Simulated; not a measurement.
# A two-dimensional sheet of GaP of the honeycomb type: a line through an energy map

Aim: follow the energy of a two-dimensional sheet of GaP of the honeycomb type (2 atoms in the cell) along one coordinate, lattice constant a of the sheet (both vectors scaled alike), with the other held at buckling: height of Ga1 above P2 = 0.857 Å.

Method: DFT LDA, scalar-relativistic, plane waves, PAW.

29 further runs of the same task are left out: 29 set aside as unsound or not needed.

### 1 Starting point

It takes space group P3m1 (No. 156, trigonal). Conventional cell: a = 3.635 Å, b = 3.635 Å, c = 28.000 Å, α = 90.00°, β = 90.00°, γ = 120.00°. Ga (site symmetry 3m) has 3 P at 2.27 Å as nearest neighbours. P (site symmetry 3m) is surrounded by 3 Ga at 2.27 Å.

Structure file:

```cif
data_structure
_symmetry_space_group_name_H-M 'P3m1'
_symmetry_Int_Tables_number 156
_cell_length_a 3.6350
_cell_length_b 3.6350
_cell_length_c 28.0000
_cell_angle_alpha 90.000
_cell_angle_beta 90.000
_cell_angle_gamma 120.000
_cell_volume 320.40
loop_
_atom_site_label
_atom_site_type_symbol
_atom_site_symmetry_multiplicity
_atom_site_Wyckoff_symbol
_atom_site_fract_x
_atom_site_fract_y
_atom_site_fract_z
_atom_site_occupancy
Ga1 Ga 1 b 0.33333 0.66667 0.51530 1
P1 P 1 c 0.66667 0.33333 0.48470 1
```

This is the geometry of the first run shown, built on a cell relaxed beforehand with the same method.

### 2 The scan

Atoms count from 1 in the order of the input.

The lattice constant and the buckling of a sheet are varied, nothing relaxed.

- lattice constant a of the sheet (both vectors scaled alike): 8 values from 3.635 to 3.979 Å
- buckling: height of Ga1 above P2: 8 values from 0.000 to 1.000 Å

Nothing else is relaxed. Points are written as (first, second).

### 3 Point (3.635 Å, 0.857 Å)

Along c the cell is not periodic, so the sheet has no images above or below.

The input, input.yaml:

```yaml
crystal:
  lattice:
    - [3.635, 0.0, 0.0]
    - [-1.8175, 3.1480023428, 0.0]
    - [0.0, 0.0, 28.0]
  atoms:
    - { symbol: Ga, position: [0.3333333333, 0.6666666667, 0.5153035714] }
    - { symbol: P, position: [0.6666666667, 0.3333333333, 0.4846964286] }
  periodic: [true, true, false]
basis:
  ecutwfc: 420
kpoints:
  mp_grid: { grid: [9, 9, 1] }
hamiltonian:
  xc: lda
scf:
  occupations: { method: gaussian, width: 0.02 }
output:
  forces: true
  stress: true
  eigenvalues: true
  write_density: true
  write_potential: true
  elf: true
  volumetric_format: npy
```

Started as:

```sh
> dft run input.yaml --threads 1 --pin off --max-ram 3072MiB --backend cpu --events-out ev --progress --plain --runs-dir out
```

Output, cut to the lines that bear on the results:

```text
Warning: RAYON_NUM_THREADS=1 ignored (pool sized by the plan → 1); use --threads N
[...]
Pseudopotentials: kind: paw
Pseudopotential: Ga, paw, valence charge 13, recommended cutoff 420 eV (normal), Ga.paw
Pseudopotential: P, paw, valence charge 5, recommended cutoff 420 eV (normal), P.paw
Functional definition: SPW92
[...]
Crystal: 2 atoms, lattice volume = 320.404 Å³
Basis set: ecut = 420 eV, 6189 PW (Γ)
Bands: 13, of which v1, the nominal top of the filled ones, is band 9 counted from 1 (8 counted from 0)
Symmetry: 6 space group operations
Space group: P3m1 (ITA 156), of the structure as read, at distance tolerance 6.8e-5 Å
k-points: 12 of 81 (time reversal used)
[...]
SCF iter   1: F=—  HF=-4432.274736 eV  |F-HF|=—  |Δ(HF+E_count)|=         —  Δρ=2.32e-3  dr2=2.38e-2  ethr=1.77e-3  ⟨swp⟩=10.4  Hψ=1397  notcnv=0
[...]
SCF iter  10: F=-4432.270478 eV  HF=-4432.270478 eV  |F-HF|=1.77e-8  |Δ(HF+E_count)|=   5.63e-8  Δρ=1.79e-6  dr2=8.64e-9  ethr=5.13e-10  ⟨swp⟩=12.5  Hψ=1339  notcnv=0
[...]
WARN: The output density's exchange-correlation potential varies sharply where the density is thin. Do not read a vacuum level from v_tot or v_xc, or from such a field of the output density. On a cell that repeats whose density bears no net charge and no dipole along the vacuum's axis use [...]
SCF converged after 10 iterations
Free energy (F): -4432.270478 eV
[...]
E sigma→0 (E₀):  -4432.270478 eV
Fermi energy:    -4.060802 eV
[...]
--- Forces (eV/Å), atoms counted from 1 ---
  atom   1  Ga    -0.00000000     0.00000000    -1.31919714
  atom   2  P      0.00000000     0.00000000     1.31943239
[...]
--- 2D stress c σ (N/m, compression-positive) ---
        2.489822       0.000000       0.000000
        0.000000       2.489822       0.000000
        0.000000       0.000000       0.000000
  P = ½ c Tr σ = 2.4898 N/m
--- Band table (eV; the first three rows and the last of 12) ---
  k-point 0: bands = ["-19.3520", "-19.2742", "-19.2742", "-19.1670", "-19.1670", "-16.3573", "-8.4820", "-4.3645", "-4.3645", "-3.1976", "-1.0680 (-1.0691°)", "-0.5450", "0.0680"]
[...]
  ° read free of the cell's end (the report's vacuum.weakly_bound_levels)
```

Wall time 10 s (1 thread of Arm Neoverse V1, shared host); peak memory 0.39 GiB.

From the log: gap on the mesh 0.61 eV (a mesh can miss band crossings, so it may be none).

Density in a lattice plane of the grid's cell (edges 3.64 and 28.00 Å, at 0.333 of the third edge), which holds P.

Ten even steps from '0' (0.00 e/Å³) to '9' (0.71 e/Å³):
```
000000
000000
000000
000000
000000
000000
000000
000000
010000
435959
101353
000000
000000
000000
000000
000000
000000
000000
000000
000000
```
Columns run along the first of these edges and rows up along the second, over one cell in 6 and 20 even steps from the bottom left corner. Atoms in the plane (fractional): P at (0.67, 0.48).

ELF in the same plane.

Ten even steps from '0' (0.00) to '9' (0.91):
```
000000
000000
000000
000000
000000
000000
000000
000000
333333
636818
505999
000121
000000
000000
000000
000000
000000
000000
000000
000000
```
Columns run along the first of these edges and rows up along the second, over one cell in 6 and 20 even steps from the bottom left corner. Atoms in the plane (fractional): P at (0.67, 0.48).

Both are smooth fields of the valence electrons: close to the nuclei they are not physical.

Maxima of ELF outside the ion cores: 0.91 beside P, off the lines to its neighbours, 1.0 Å from P; 0.89 on the P–Ga line, 0.9 Å from P.

### 4 Grid point (3.684 Å, 0.857 Å)

Edit input.yaml of step 3 so:

```diff
@@ -2,4 +2,4 @@
   lattice:
-    - [3.635, 0.0, 0.0]
-    - [-1.8175, 3.1480023428, 0.0]
+    - [3.684, 0.0, 0.0]
+    - [-1.842, 3.1904375875, 0.0]
     - [0.0, 0.0, 28.0]
```

Started as:

```sh
> dft run input.yaml --threads 1 --pin off --max-ram 3072MiB --backend cpu --events-out ev --progress --plain --runs-dir out
```

Output:

```text
[... 33 lines left out ...]
SCF 1 converged in 8 iterations: F = -4432.304954 eV  dr2 = 6.96e-8
WARN: The output density's exchange-correlation potential varies sharply where the density is thin. Do not read a vacuum level from v_tot or v_xc, or from such a field of the output density. On a cell that repeats whose density bears no net charge and no dipole along the vacuum's axis use v_es (v_loc + v_h of the components); under efield.dipole_correction with no amplitude use v_es + v_field, which holds any external_charges[].barrier, or the levels of the report's work_function block, which leave it out; under a non-zero efield.amplitude the vacuum is tilted and has no level; on a cell that repeats and bears such a dipole with no correction it is tilted too, and efield.dipole_correction with no amplitude gives each side of its ramp a level where efield: is served; in a cell that repeats whose density bears a net charge (total_charge, or a fill off its count) it is curved and has none; of a slab under crystal.periodic whose density bears no net charge use v_es, which has a level on each side, short of where the two are joined; of another it falls or rises all the way out and has none; of a slab beside external_charges read slab_vacuum_level instead, which it has where they leave it neutral. The grid or the basis barely resolves most such structure, and the values can differ between equally converged runs; as a rule a tighter scf.convergence.dr2_threshold does not remove it. Where the density itself ripples (under the LDA too) a higher basis.ecutwfc lessens it. The files hold the spikes' plane waves up to the density's cutoff. Files: v_tot_of_output_density and the like, and their columns of v_z.tsv (output.write_potential); v_xc_of_output_density and the like, and their columns of v_comp_z.tsv (output.write_potential_components). Measured: with its Gaussian average of σ = 0.25 Å subtracted twice, the exchange-correlation potential is over 0.1 eV at 24 of the grid points where the equally averaged density (valence and model cores) is under 1e-3 e/Å³, and 0.152 eV at the most among them, at an averaged density of 1.6e-5 e/Å³. The input density's (outcome.potential() and, of a run that writes arrays, v_tot and v_xc) is over 0.1 eV, so measured, at 30 points of its own thin density, 0.165 eV at the most. See output.write_potential in the manual, Limitations
SCF converged after 8 iterations
Free energy (F): -4432.304954 eV
Harris-Foulkes:  -4432.304954 eV  (|F-HF|=1.02e-7)
Internal energy: -4432.304954 eV  (E = F + TS)
E sigma→0 (E₀):  -4432.304954 eV
Fermi energy:    -4.147587 eV
--- Per-component energies (eV) ---
  E_band       = -267.410456
  E_kinetic    = 185.235747
  E_local      = -17810.144084  (includes V_loc(G=0)·N_el)
  E_nonlocal   = 461.209059
  E_hartree    = 8716.815491
  E_xc         = -128.924170
  E_vxc        = -117.985268  (∫ρ·V_xc dr)
  E_paw        = -2451.283325  (= ΣΔE_a)
  E_vpaw       = -419.359411  (= ΣTr[D̂ρ^β])
  E_aug_tail   = -0.000124  (compensation charges beyond the density's cutoff)
  E_ewald      = 6592.940621
  E_core_change = 1.845831  (= ΣΔE_core)
  E_smearing   = -0.000000  (= −TS)
  E_closure    = 0.000000  (closes the sum)
  Σ components = -4432.304954   (vs F -4432.304954, Δ=0.00e0)
--- Forces (eV/Å), atoms counted from 1 ---
  atom   1  Ga    -0.00000000    -0.00000000    -1.46400338
  atom   2  P      0.00000000     0.00000000     1.46437121
  max |Σ_I F_I| component: 3.68e-4 eV/Å
--- 2D stress c σ (N/m, compression-positive) ---
        1.102014       0.000000       0.000000
        0.000000       1.102014       0.000000
        0.000000       0.000000       0.000000
  P = ½ c Tr σ = 1.1020 N/m
--- Band table (eV; the first three rows and the last of 12) ---
  k-point 0: bands = ["-19.3843", "-19.3095", "-19.3095", "-19.2078", "-19.2078", "-16.2332", "-8.4270", "-4.5028", "-4.5028", "-3.2023", "-1.3554 (-1.3556°)", "-0.5746", "0.0726"]
  k-point 1: bands = ["-19.3825", "-19.3144", "-19.3083", "-19.2099", "-19.2022", "-16.0785", "-8.3349", "-5.5874", "-4.7788", "-3.0534", "-0.8082 (-0.8103°)", "-0.3634", "0.2152"]
  k-point 2: bands = ["-19.3863", "-19.3188", "-19.3061", "-19.2151", "-19.1868", "-15.6273", "-8.4062", "-6.9589", "-5.3385", "-2.8626", "-1.1668 (-1.1668°)", "0.0106", "0.6697"]
  k-point 11: bands = ["-19.4080", "-19.3156", "-19.2992", "-19.2080", "-19.1731", "-13.6651", "-10.9640", "-8.3714", "-5.4957", "-3.7679", "-0.4748", "1.8149", "2.7980"]
  ° read free of the cell's end (the report's vacuum.weakly_bound_levels)
```

It took 8.5 s on 1 thread of Arm Neoverse V1, shared host; peak memory 0.39 GiB.

This gives gap on the mesh 0.71 eV; ionisation potential 3.79 eV (top face), 5.22 eV (bottom face); electron affinity 3.08 eV (top face), 4.51 eV (bottom face).

Density in a lattice plane of the grid's cell (edges 3.68 and 28.00 Å, at 0.333 of the third edge), which holds P.

Values in e/Å³, 12 rows by 6 columns:
```
0.00 0.00 0.00 0.00 0.00 0.00
0.00 0.00 0.00 0.00 0.00 0.00
0.00 0.00 0.00 0.00 0.00 0.00
0.00 0.00 0.00 0.00 0.00 0.00
0.01 0.01 0.01 0.01 0.01 0.01
0.34 0.24 0.34 0.70 0.43 0.70
0.01 0.00 0.01 0.02 0.02 0.02
0.00 0.00 0.00 0.00 0.00 0.00
0.00 0.00 0.00 0.00 0.00 0.00
0.00 0.00 0.00 0.00 0.00 0.00
0.00 0.00 0.00 0.00 0.00 0.00
0.00 0.00 0.00 0.00 0.00 0.00
```
Columns run along the first of these edges and rows up along the second, over one cell in 6 and 12 even steps from the bottom left corner. Atoms in the plane (fractional): P at (0.67, 0.48).

ELF in the same plane.

Ten even steps from ' ' (0.00) to '@' (0.91):
```
            
            
            
            
            
            
            
            
------------
**--**%%..%%
++  ++@@@@@@
      ..::..
            
            
            
            
            
            
            
            
```
Columns run along the first of these edges and rows up along the second, over one cell in 6 and 20 even steps from the bottom left corner. Atoms in the plane (fractional): P at (0.67, 0.48).

Both are smooth fields of the valence electrons: close to the nuclei they are not physical.

Maxima of ELF outside the ion cores: 0.91 beside P, off the lines to its neighbours, 1.0 Å from P; 0.89 on the P–Ga line, 0.9 Å from P.

### 5 Grid point (3.733 Å, 0.857 Å)

Edit input.yaml of step 4 so:

```diff
@@ -2,4 +2,4 @@
   lattice:
-    - [3.684, 0.0, 0.0]
-    - [-1.842, 3.1904375875, 0.0]
+    - [3.733, 0.0, 0.0]
+    - [-1.8665, 3.2328728323, 0.0]
     - [0.0, 0.0, 28.0]
@@ -21,5 +21 @@
   eigenvalues: true
-  write_density: true
-  write_potential: true
-  elf: true
-  volumetric_format: npy
```

Started as:

```sh
> dft run input.yaml --threads 1 --pin off --max-ram 3072MiB --backend cpu --events-out ev --progress --plain --runs-dir out
```

Output, cut to the lines that bear on the results:

```text
Warning: RAYON_NUM_THREADS=1 ignored (pool sized by the plan → 1); use --threads N
[...]
Pseudopotentials: kind: paw
Pseudopotential: Ga, paw, valence charge 13, recommended cutoff 420 eV (normal), Ga.paw
Pseudopotential: P, paw, valence charge 5, recommended cutoff 420 eV (normal), P.paw
Functional definition: SPW92
[...]
Crystal: 2 atoms, lattice volume = 337.913 Å³
Basis set: ecut = 420 eV, 6597 PW (Γ)
Bands: 13, of which v1, the nominal top of the filled ones, is band 9 counted from 1 (8 counted from 0)
Symmetry: 6 space group operations
Space group: P3m1 (ITA 156), of the structure as read, at distance tolerance 7.0e-5 Å
k-points: 12 of 81 (time reversal used)
[...]
SCF iter   1: F=—  HF=-4432.317678 eV  |F-HF|=—  |Δ(HF+E_count)|=         —  Δρ=2.21e-3  dr2=2.51e-2  ethr=1.77e-3  ⟨swp⟩=10.7  Hψ=1396  notcnv=0
[...]
SCF iter   8: F=-4432.314456 eV  HF=-4432.314456 eV  |F-HF|=1.24e-9  |Δ(HF+E_count)|=   4.96e-8  Δρ=1.35e-6  dr2=5.35e-9  ethr=5.56e-10  ⟨swp⟩=12.7  Hψ=987  notcnv=0
[...]
SCF converged after 8 iterations
Free energy (F): -4432.314456 eV
[...]
E sigma→0 (E₀):  -4432.314456 eV
Fermi energy:    -4.227772 eV
[...]
--- Forces (eV/Å), atoms counted from 1 ---
  atom   1  Ga    -0.00000000    -0.00000000    -1.58013070
  atom   2  P      0.00000000     0.00000000     1.58032632
[...]
--- 2D stress c σ (N/m, compression-positive) ---
       -0.102203       0.000000       0.000000
        0.000000      -0.102203       0.000000
        0.000000       0.000000       0.000000
  P = ½ c Tr σ = -0.1022 N/m
--- Band table (eV; the first three rows and the last of 12) ---
  k-point 0: bands = ["-19.4179", "-19.3459", "-19.3459", "-19.2481", "-19.2481", "-16.1116", "-8.3768", "-4.6287", "-4.6287", "-3.2207", "-1.6367 (-1.6367°)", "-0.5792", "0.0812"]
[...]
  ° read free of the cell's end (the report's vacuum.weakly_bound_levels)
```

Wall time 6.5 s (1 thread of Arm Neoverse V1, shared host); peak memory 0.38 GiB.

From the log: gap on the mesh 0.80 eV; ionisation potential 3.92 eV (top face), 5.33 eV (bottom face); electron affinity 3.12 eV (top face), 4.53 eV (bottom face).

### 6 Point (3.783 Å, 0.857 Å)

Edit input.yaml of step 5 so:

```diff
@@ -2,4 +2,4 @@
   lattice:
-    - [3.733, 0.0, 0.0]
-    - [-1.8665, 3.2328728323, 0.0]
+    - [3.783, 0.0, 0.0]
+    - [-1.8915, 3.2761741025, 0.0]
     - [0.0, 0.0, 28.0]
```

Started as:

```sh
> dft run input.yaml --threads 1 --pin off --max-ram 3072MiB --backend cpu --events-out ev --progress --plain --runs-dir out
```

Output, cut to the lines that bear on the results:

```text
[...]
SCF converged after 8 iterations
an eigenvalue changed by more than its tolerance at an iteration that met the thresholds in force, so the SCF went on 1 time: the last check found none over its tolerance
Free energy (F): -4432.301314 eV
[...]
E sigma→0 (E₀):  -4432.301314 eV
Fermi energy:    -4.303965 eV
[...]
--- Forces (eV/Å), atoms counted from 1 ---
  atom   1  Ga    -0.00000000    -0.00000000    -1.67239977
  atom   2  P      0.00000000     0.00000000     1.67261089
[...]
--- 2D stress c σ (N/m, compression-positive) ---
       -1.162349       0.000000       0.000000
        0.000000      -1.162349       0.000000
        0.000000       0.000000       0.000000
  P = ½ c Tr σ = -1.1623 N/m
--- Band table (eV; the first three rows and the last of 12) ---
  k-point 0: bands = ["-19.4517", "-19.3822", "-19.3822", "-19.2872", "-19.2872", "-15.9911", "-8.3313", "-4.7458", "-4.7458", "-3.2599", "-1.8951 (-1.8951°)", "-0.5760", "0.0914"]
[...]
  ° read free of the cell's end (the report's vacuum.weakly_bound_levels)
```

It took 7.8 s on 1 thread of Arm Neoverse V1, shared host; peak memory 0.39 GiB.

Read from this run: gap on the mesh 0.88 eV; ionisation potential 4.05 eV (top face), 5.44 eV (bottom face); electron affinity 3.17 eV (top face), 4.56 eV (bottom face).

### 7 Point (3.832 Å, 0.857 Å)

Edit input.yaml of step 6 so:

```diff
@@ -2,4 +2,4 @@
   lattice:
-    - [3.783, 0.0, 0.0]
-    - [-1.8915, 3.2761741025, 0.0]
+    - [3.832, 0.0, 0.0]
+    - [-1.916, 3.3186093473, 0.0]
     - [0.0, 0.0, 28.0]
```

Started as:

```sh
> dft run input.yaml --threads 1 --pin off --max-ram 3072MiB --backend cpu --events-out ev --progress --plain --runs-dir out
```

Output:

```text
[... 34 lines left out ...]
SCF 1 converged in 8 iterations: F = -4432.268634 eV  dr2 = 1.98e-8
SCF converged after 8 iterations
an eigenvalue changed by more than its tolerance at an iteration that met the thresholds in force, so the SCF went on 1 time: the last check found none over its tolerance
Free energy (F): -4432.268634 eV
Harris-Foulkes:  -4432.268634 eV  (|F-HF|=3.32e-8)
Internal energy: -4432.268634 eV  (E = F + TS)
E sigma→0 (E₀):  -4432.268634 eV
Fermi energy:    -4.376930 eV
--- Per-component energies (eV) ---
  E_band       = -268.333508
  E_kinetic    = 182.625888
  E_local      = -16669.808174  (includes V_loc(G=0)·N_el)
  E_nonlocal   = 460.971406
  E_hartree    = 8147.097059
  E_xc         = -127.553455
  E_vxc        = -116.237484  (∫ρ·V_xc dr)
  E_paw        = -2451.601862  (= ΣΔE_a)
  E_vpaw       = -420.083060  (= ΣTr[D̂ρ^β])
  E_aug_tail   = -0.000118  (compensation charges beyond the density's cutoff)
  E_ewald      = 6024.154790
  E_core_change = 1.845831  (= ΣΔE_core)
  E_smearing   = -0.000000  (= −TS)
  E_closure    = 0.000000  (closes the sum)
  Σ components = -4432.268634   (vs F -4432.268634, Δ=0.00e0)
--- Forces (eV/Å), atoms counted from 1 ---
  atom   1  Ga     0.00000000    -0.00000000    -1.74029774
  atom   2  P      0.00000000     0.00000000     1.74055740
  max |Σ_I F_I| component: 2.60e-4 eV/Å
--- 2D stress c σ (N/m, compression-positive) ---
       -2.053340      -0.000000       0.000000
        0.000000      -2.053340       0.000000
        0.000000       0.000000       0.000000
  P = ½ c Tr σ = -2.0533 N/m
--- Band table (eV; the first three rows and the last of 12) ---
  k-point 0: bands = ["-19.4852", "-19.4182", "-19.4182", "-19.3249", "-19.3249", "-15.8760", "-8.2921", "-4.8499", "-4.8499", "-3.3245", "-2.1081 (-2.1081°)", "-0.5692", "0.1026"]
  k-point 1: bands = ["-19.4824", "-19.4229", "-19.4180", "-19.3268", "-19.3202", "-15.7400", "-8.2560", "-5.8397", "-5.0825", "-3.0973", "-1.5046 (-1.5046°)", "-0.4152", "-0.0355"]
  k-point 2: bands = ["-19.4783", "-19.4319", "-19.4178", "-19.3315", "-19.3081", "-15.3462", "-8.5545", "-6.8609", "-5.5641", "-2.9750", "-1.5918 (-1.5918°)", "-0.0664", "0.4751"]
  k-point 11: bands = ["-19.4823", "-19.4295", "-19.4258", "-19.3284", "-19.2955", "-13.7353", "-10.8629", "-8.1665", "-5.5382", "-3.9040", "-0.5325", "1.5371", "2.0117"]
  ° read free of the cell's end (the report's vacuum.weakly_bound_levels)
```

Wall time 7.9 s (1 thread of Arm Neoverse V1, shared host); peak memory 0.4 GiB.

This gives gap on the mesh 0.95 eV; ionisation potential 4.16 eV (top face), 5.54 eV (bottom face); electron affinity 3.22 eV (top face), 4.59 eV (bottom face).

(Part 1 of 2 ends here.)
